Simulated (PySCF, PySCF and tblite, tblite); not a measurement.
# C₆H₁₁N: a path driven as pyramidal inversion, and NMR exchange, part 2 of 2

PySCF and tblite. Atoms count from 0.

## 9. Barriers, rates and exchange

Job settings and geometry (Å):

```
{"job": {"smiles": "C=CCC1CCN1", "charge": 0, "mult": 1, "motion": "inversion", "what": "nitrogen in a small ring", "atoms": [6], "drives": [{"terms": [["t", [17, 5, 3, 6], 0.3333333333333333], ["t", [5, 3, 17, 6], 0.3333333333333333], ["t", [3, 17, 5, 6], 0.3333333333333333]], "neg": true, "n": 8}], "study": "path", "level": {"kind": "nmr", "xc": "PBE0", "basis": "pcSseg-1"}, "fields": [360, 400, 800], "first": 4, "seed": 574, "kind": "path"}, "charge": 0, "multiplicity": 1}
C      2.607406     0.667181     0.838233
C      1.962834    -0.330929     0.262935
C      0.581096    -0.766740     0.628221
C     -0.388722    -0.527601    -0.535879
C     -1.871085    -0.693139    -0.161043
C     -1.957007     0.837746    -0.207800
N     -0.647215     0.877519    -0.861612
H      2.176683     1.227313     1.653208
H      3.596580     0.961904     0.531787
H      2.417529    -0.875234    -0.554502
H      0.235087    -0.217559     1.507076
H      0.578291    -1.834749     0.863326
H     -0.052937    -1.088363    -1.415362
H     -2.065024    -1.155647     0.803860
H     -2.461979    -1.184276    -0.928819
H     -2.000275     1.302473     0.783720
H     -2.746213     1.262264    -0.831895
H      0.026192     1.544154    -0.501128
```

Log:

```text
stationary points (kcal/mol above the start)
  n  kind          group   xTB      DFT    lowest mode
  0  minimum      C1       0.00     0.00      56.7
  1  saddle       C1       5.43     4.60    -602.9
  2  minimum      C1       0.69    -0.14      54.9

GFN2-xTB energies: T/K, barrier G, reaction G (kcal/mol), k forward, k back (1/s)
 150.00     4.33     0.55   1.52e+06   9.74e+06
 200.00     4.34     0.54   7.53e+07   2.95e+08
 250.00     4.35     0.53   8.18e+08   2.39e+09
 298.15     4.37     0.52   3.92e+09   9.46e+09
 350.00     4.39     0.51   1.33e+10   2.78e+10
 400.00     4.41     0.50   3.23e+10   6.08e+10
 500.00     4.49     0.49   1.14e+11   1.86e+11

PBE0/pcSseg-1 + D3(BJ) energies: T/K, barrier G, reaction G (kcal/mol), k forward, k back (1/s)
 150.00     3.50    -0.27   2.52e+07   1.01e+07
 200.00     3.50    -0.28   6.18e+08   3.04e+08
 250.00     3.51    -0.29   4.41e+09   2.45e+09
 298.15     3.53    -0.30   1.61e+10   9.65e+09
 350.00     3.55    -0.31   4.43e+10   2.82e+10
 400.00     3.58    -0.32   9.26e+10   6.18e+10
 500.00     3.65    -0.34   2.65e+11   1.88e+11
```

Barriers by level (kcal/mol; entropies in cal/(mol K)). Zero-point and thermal terms come from xTB in every row. ΔG‡ leaves symmetry out; the rate counts one path; effective ΔG‡, where given, is the barrier that would give that rate by Eyring's equation alone:

```
                 level   ΔE‡  with zero-point   ΔH‡   ΔS‡  ΔG‡ (298 K)  ΔE of reaction  k at 298 K (1/s)  effective ΔG‡
              GFN2-xTB  5.43             4.32  4.24  -0.4         4.37            0.69           3.9e+09           4.37
PBE0/pcSseg-1 + D3(BJ)  4.60             3.48  3.40  -0.4         3.53           -0.14           1.6e+10           3.53
```

Sites that the driver pairs across this motion, and where their lines would merge (no couplings; faster rotations or exchange between molecules can average them sooner):

```
nucleus        sites: shielding (ppm)  proton frequency (MHz)  spread (Hz)  coalescence (K)  lines at 298 K
    13C    C2: 139.0; C2 (end): 135.0                     800          817               85               –
    15N    N6: 228.1; N6 (end): 218.9                     800          751               84               –
     1H  H14: 29.09; H14 (end): 29.56                     800          373               82               –
     1H  H13: 30.10; H13 (end): 29.73                     800          297               81               –
    13C      C1: 40.8; C1 (end): 42.0                     800          255               80               –
    13C    C5: 140.6; C5 (end): 141.7                     800          213               80               –
    13C    C4: 160.6; C4 (end): 159.6                     800          198               80               –
    13C    C3: 127.1; C3 (end): 126.4                     800          153               78               –
```

Rows that set an atom against itself at the end compare its shielding in the two forms.

## 10. Shieldings, start: PBE0/pcSseg-1

Job settings and geometry (Å):

```
{"job": {"kind": "nmr", "xc": "PBE0", "basis": "pcSseg-1", "scf": {"conv": 0.01, "max_cycle": 60}, "pop": false}, "charge": 0, "multiplicity": 1}
C      2.607406     0.667181     0.838233
C      1.962834    -0.330929     0.262935
C      0.581096    -0.766740     0.628221
C     -0.388722    -0.527601    -0.535879
C     -1.871085    -0.693139    -0.161043
C     -1.957007     0.837746    -0.207800
N     -0.647215     0.877519    -0.861612
H      2.176683     1.227313     1.653208
H      3.596580     0.961904     0.531787
H      2.417529    -0.875234    -0.554502
H      0.235087    -0.217559     1.507076
H      0.578291    -1.834749     0.863326
H     -0.052937    -1.088363    -1.415362
H     -2.065024    -1.155647     0.803860
H     -2.461979    -1.184276    -0.928819
H     -2.000275     1.302473     0.783720
H     -2.746213     1.262264    -0.831895
H      0.026192     1.544154    -0.501128
```

Log:

```text
final grid: 137336 points
cycle   1  E = -289.5156067257  dE =  8.632e-01  |g| = 4.113e-01  |ddm| = 3.687e+00
cycle   2  E = -289.5131736689  dE =  2.433e-03  |g| = 4.442e-01  |ddm| = 8.291e-01
cycle   3  E = -289.5605276027  dE = -4.735e-02  |g| = 5.820e-02  |ddm| = 4.367e-01
cycle   4  E = -289.5610784884  dE = -5.509e-04  |g| = 2.430e-02  |ddm| = 6.119e-02
converged SCF energy = -289.5610784884

GIAO shielding tensors (ppm)
atom      isotropic    diamagn.    paramagn.     s11        s22        s33       span
  0 C       62.470     254.251    -191.781    -50.496     81.502    156.405    206.900
  1 C       39.131     256.945    -217.814    -79.977     41.546    155.824    235.801
  2 C      136.796     248.976    -112.180    119.639    137.716    153.033     33.394
  3 C      126.912     246.691    -119.778    110.575    121.911    148.251     37.676
  4 C      159.784     253.039     -93.255    145.035    155.433    178.884     33.849
  5 C      140.256     248.159    -107.903    117.438    129.953    173.377     55.939
  6 N      234.813     321.222     -86.410    189.860    237.530    277.048     87.188
  7 H       26.262      31.921      -5.659     22.611     25.754     30.421      7.810
  8 H       26.241      28.574      -2.333     23.438     25.148     30.137      6.699
  9 H       25.551      31.317      -5.766     23.058     25.361     28.236      5.178
 10 H       29.643      33.267      -3.624     26.387     30.357     32.184      5.797
 11 H       29.241      31.106      -1.864     25.475     28.188     34.060      8.584
 12 H       28.107      32.447      -4.340     23.672     27.330     33.320      9.648
 13 H       30.059      31.283      -1.223     26.652     28.494     35.031      8.379
 14 H       29.054      30.589      -1.534     26.017     26.933     34.213      8.196
 15 H       28.031      30.653      -2.622     24.843     26.110     33.140      8.298
 16 H       28.115      28.849      -0.735     24.594     25.420     34.331      9.737
 17 H       31.148      35.240      -4.092     24.424     29.840     39.180     14.756
```

Wall time 22 s (1 thread of AMD EPYC 7R43, shared host); peak memory 0.79 GiB.

Key values: HOMO -6.16 eV, LUMO 0.28 eV; dipole 1.20 D.

The input is unsound on purpose (SCF threshold far too loose), so these values are not to be used.

## 11. Single-point energy, saddle of leg 1: PBE0/pcSseg-1

Job settings and geometry (Å):

```
{"job": {"kind": "sp", "xc": "PBE0", "basis": "pcSseg-1", "scf": {"conv": 0.01, "max_cycle": 60}, "pop": false}, "charge": 0, "multiplicity": 1}
C      2.697032     0.578972     0.764505
C      2.012303    -0.371477     0.155833
C      0.634338    -0.799032     0.539078
C     -0.373385    -0.435637    -0.564990
C     -1.856677    -0.672998    -0.214246
C     -2.070423     0.843851    -0.353843
N     -0.678838     0.958861    -0.674431
H      2.299222     1.103724     1.617883
H      3.682946     0.870334     0.443770
H      2.432195    -0.880430    -0.703014
H      0.334452    -0.309774     1.466806
H      0.607632    -1.882421     0.683261
H     -0.050880    -0.905581    -1.508874
H     -2.020053    -1.062987     0.786779
H     -2.402710    -1.275626    -0.934564
H     -2.378787     1.356724     0.568311
H     -2.757036     1.138946    -1.159839
H     -0.111331     1.744550    -0.912424
```

Log:

```text
final grid: 137336 points
cycle   1  E = -289.5066933038  dE =  9.194e-01  |g| = 4.212e-01  |ddm| = 3.702e+00
cycle   2  E = -289.4985396540  dE =  8.154e-03  |g| = 4.811e-01  |ddm| = 8.146e-01
cycle   3  E = -289.5535959191  dE = -5.506e-02  |g| = 5.249e-02  |ddm| = 4.580e-01
cycle   4  E = -289.5540350831  dE = -4.392e-04  |g| = 2.565e-02  |ddm| = 6.682e-02
converged SCF energy = -289.5540350831
```

Run time: 7.3 s. Hardware: 1 thread of AMD EPYC 7R43, shared host; peak memory 0.67 GiB.

In short: HOMO -5.59 eV, LUMO 0.47 eV; dipole 0.44 D.

The input is unsound on purpose (SCF threshold far too loose), so these values are not to be used.

## 12. Shieldings, end: PBE0/pcSseg-1

Job settings and geometry (Å):

```
{"job": {"kind": "nmr", "xc": "PBE0", "basis": "pcSseg-1", "scf": {"conv": 0.01, "max_cycle": 60}, "pop": false}, "charge": 0, "multiplicity": 1}
C      2.792073     0.476892     0.881545
C      2.034758    -0.380394     0.224275
C      0.662467    -0.795107     0.646364
C     -0.387097    -0.326248    -0.360602
C     -1.857504    -0.655295    -0.049238
C     -2.144566     0.828961    -0.306720
N     -0.708370     1.099345    -0.249293
H      2.460148     0.932800     1.799290
H      3.771830     0.758892     0.534486
H      2.386498    -0.821733    -0.700501
H      0.424206    -0.367138     1.620070
H      0.609816    -1.885802     0.711622
H     -0.096843    -0.644758    -1.372867
H     -2.013085    -0.949380     0.985164
H     -2.345248    -1.365342    -0.711992
H     -2.705324     1.362846     0.463585
H     -2.612952     1.012042    -1.281099
H     -0.323494     1.716547    -0.953674
```

Log:

```text
final grid: 137336 points
cycle   1  E = -289.5136914428  dE =  8.654e-01  |g| = 4.229e-01  |ddm| = 3.690e+00
cycle   2  E = -289.5080440297  dE =  5.647e-03  |g| = 4.694e-01  |ddm| = 8.751e-01
cycle   3  E = -289.5611561198  dE = -5.311e-02  |g| = 5.817e-02  |ddm| = 4.802e-01
cycle   4  E = -289.5616924609  dE = -5.363e-04  |g| = 2.644e-02  |ddm| = 6.393e-02
converged SCF energy = -289.5616924609

GIAO shielding tensors (ppm)
atom      isotropic    diamagn.    paramagn.     s11        s22        s33       span
  0 C       62.412     253.003    -190.592    -50.534     80.038    157.731    208.265
  1 C       40.369     256.493    -216.123    -79.163     46.742    153.529    232.693
  2 C      132.443     247.031    -114.588    114.139    130.494    152.696     38.556
  3 C      126.406     246.249    -119.843    104.493    129.187    145.539     41.046
  4 C      158.551     251.900     -93.349    146.156    149.168    180.328     34.172
  5 C      141.285     247.533    -106.248    117.640    135.360    170.856     53.215
  6 N      224.183     318.770     -94.587    186.342    220.748    265.459     79.116
  7 H       26.148      31.341      -5.193     22.583     25.493     30.369      7.786
  8 H       26.244      28.385      -2.141     23.417     25.161     30.154      6.737
  9 H       25.684      31.366      -5.681     23.136     25.350     28.567      5.431
 10 H       29.477      32.585      -3.108     26.509     30.144     31.779      5.269
 11 H       29.280      30.887      -1.607     25.754     28.466     33.620      7.866
 12 H       27.975      32.974      -4.999     24.961     27.735     31.230      6.270
 13 H       29.663      31.430      -1.768     27.009     28.272     33.708      6.699
 14 H       29.532      30.500      -0.967     26.176     27.454     34.968      8.792
 15 H       28.242      28.869      -0.627     24.458     25.507     34.761     10.303
 16 H       28.051      29.497      -1.445     25.256     25.888     33.009      7.753
 17 H       31.020      34.177      -3.157     23.991     29.174     39.894     15.903
```

Wall time 24 s (1 thread of AMD EPYC 7R43, shared host); peak memory 0.79 GiB.

In short: HOMO -6.24 eV, LUMO 0.53 eV; dipole 1.40 D.

The input is unsound on purpose (SCF threshold far too loose), so these values are not to be used.

## 13. Second level: PBE0/pcSseg-1 + D3(BJ)

Job settings and geometry (Å):

```
{"job": {"smiles": "C=CCC1CCN1", "charge": 0, "mult": 1, "motion": "inversion", "what": "nitrogen in a small ring", "atoms": [6], "drives": [{"terms": [["t", [17, 5, 3, 6], 0.3333333333333333], ["t", [5, 3, 17, 6], 0.3333333333333333], ["t", [3, 17, 5, 6], 0.3333333333333333]], "neg": true, "n": 8}], "study": "path", "level": {"kind": "nmr", "xc": "PBE0", "basis": "pcSseg-1", "bad": "SCF threshold far too loose", "scf": {"conv": 0.01, "max_cycle": 60}}, "fields": [360, 400, 800], "first": 4, "seed": 574, "kind": "pathvar"}, "charge": 0, "multiplicity": 1}
C      2.607406     0.667181     0.838233
C      1.962834    -0.330929     0.262935
C      0.581096    -0.766740     0.628221
C     -0.388722    -0.527601    -0.535879
C     -1.871085    -0.693139    -0.161043
C     -1.957007     0.837746    -0.207800
N     -0.647215     0.877519    -0.861612
H      2.176683     1.227313     1.653208
H      3.596580     0.961904     0.531787
H      2.417529    -0.875234    -0.554502
H      0.235087    -0.217559     1.507076
H      0.578291    -1.834749     0.863326
H     -0.052937    -1.088363    -1.415362
H     -2.065024    -1.155647     0.803860
H     -2.461979    -1.184276    -0.928819
H     -2.000275     1.302473     0.783720
H     -2.746213     1.262264    -0.831895
H      0.026192     1.544154    -0.501128
```

Log:

```text
stationary points (kcal/mol above the start)
  n  kind          group   xTB      DFT    lowest mode
  0  minimum      C1       0.00     0.00      56.7
  1  saddle       C1       5.43     4.61    -602.9
  2  minimum      C1       0.69    -0.12      54.9

GFN2-xTB energies: T/K, barrier G, reaction G (kcal/mol), k forward, k back (1/s)
 150.00     4.33     0.55   1.52e+06   9.74e+06
 200.00     4.34     0.54   7.53e+07   2.95e+08
 250.00     4.35     0.53   8.18e+08   2.39e+09
 298.15     4.37     0.52   3.92e+09   9.46e+09
 350.00     4.39     0.51   1.33e+10   2.78e+10
 400.00     4.41     0.50   3.23e+10   6.08e+10
 500.00     4.49     0.49   1.14e+11   1.86e+11

PBE0/pcSseg-1 + D3(BJ) energies: T/K, barrier G, reaction G (kcal/mol), k forward, k back (1/s)
 150.00     3.51    -0.26   2.43e+07   1.03e+07
 200.00     3.51    -0.27   6.03e+08   3.07e+08
 250.00     3.52    -0.28   4.32e+09   2.47e+09
 298.15     3.54    -0.29   1.58e+10   9.73e+09
 350.00     3.56    -0.30   4.36e+10   2.84e+10
 400.00     3.59    -0.31   9.14e+10   6.21e+10
 500.00     3.66    -0.32   2.62e+11   1.89e+11
```

This level is unsound on purpose: SCF threshold far too loose. Its values are not to be used.

Barriers by level (kcal/mol; entropies in cal/(mol K)). Zero-point and thermal terms come from xTB in every row. ΔG‡ leaves symmetry out; the rate counts one path; effective ΔG‡, where given, is the barrier that would give that rate by Eyring's equation alone:

```
                 level   ΔE‡  with zero-point   ΔH‡   ΔS‡  ΔG‡ (298 K)  ΔE of reaction  k at 298 K (1/s)  effective ΔG‡
              GFN2-xTB  5.43             4.32  4.24  -0.4         4.37            0.69           3.9e+09           4.37
PBE0/pcSseg-1 + D3(BJ)  4.61             3.49  3.41  -0.4         3.54           -0.12           1.6e+10           3.54
```

## 14. Results

The summary covers parts 1 to 2.

| quantity | value |
| --- | --- |
| barrier (PBE0/pcSseg-1 + D3(BJ)) | ΔE‡ 4.6, ΔG‡(298 K) 3.5 kcal/mol |
| barrier (GFN2-xTB) | ΔE‡ 5.4 kcal/mol |
| rate at 298 K | 1.6e+10 s⁻¹ |
| end of the path | -0.1 kcal/mol from the start |

What this shows: The barrier is 4.6 kcal/mol at the DFT level (xTB: 5.4); with thermal terms and the count of paths the DFT value gives a rate of 1.6e+10 s⁻¹ at 298 K. An error of 1.4 kcal/mol changes that rate tenfold.
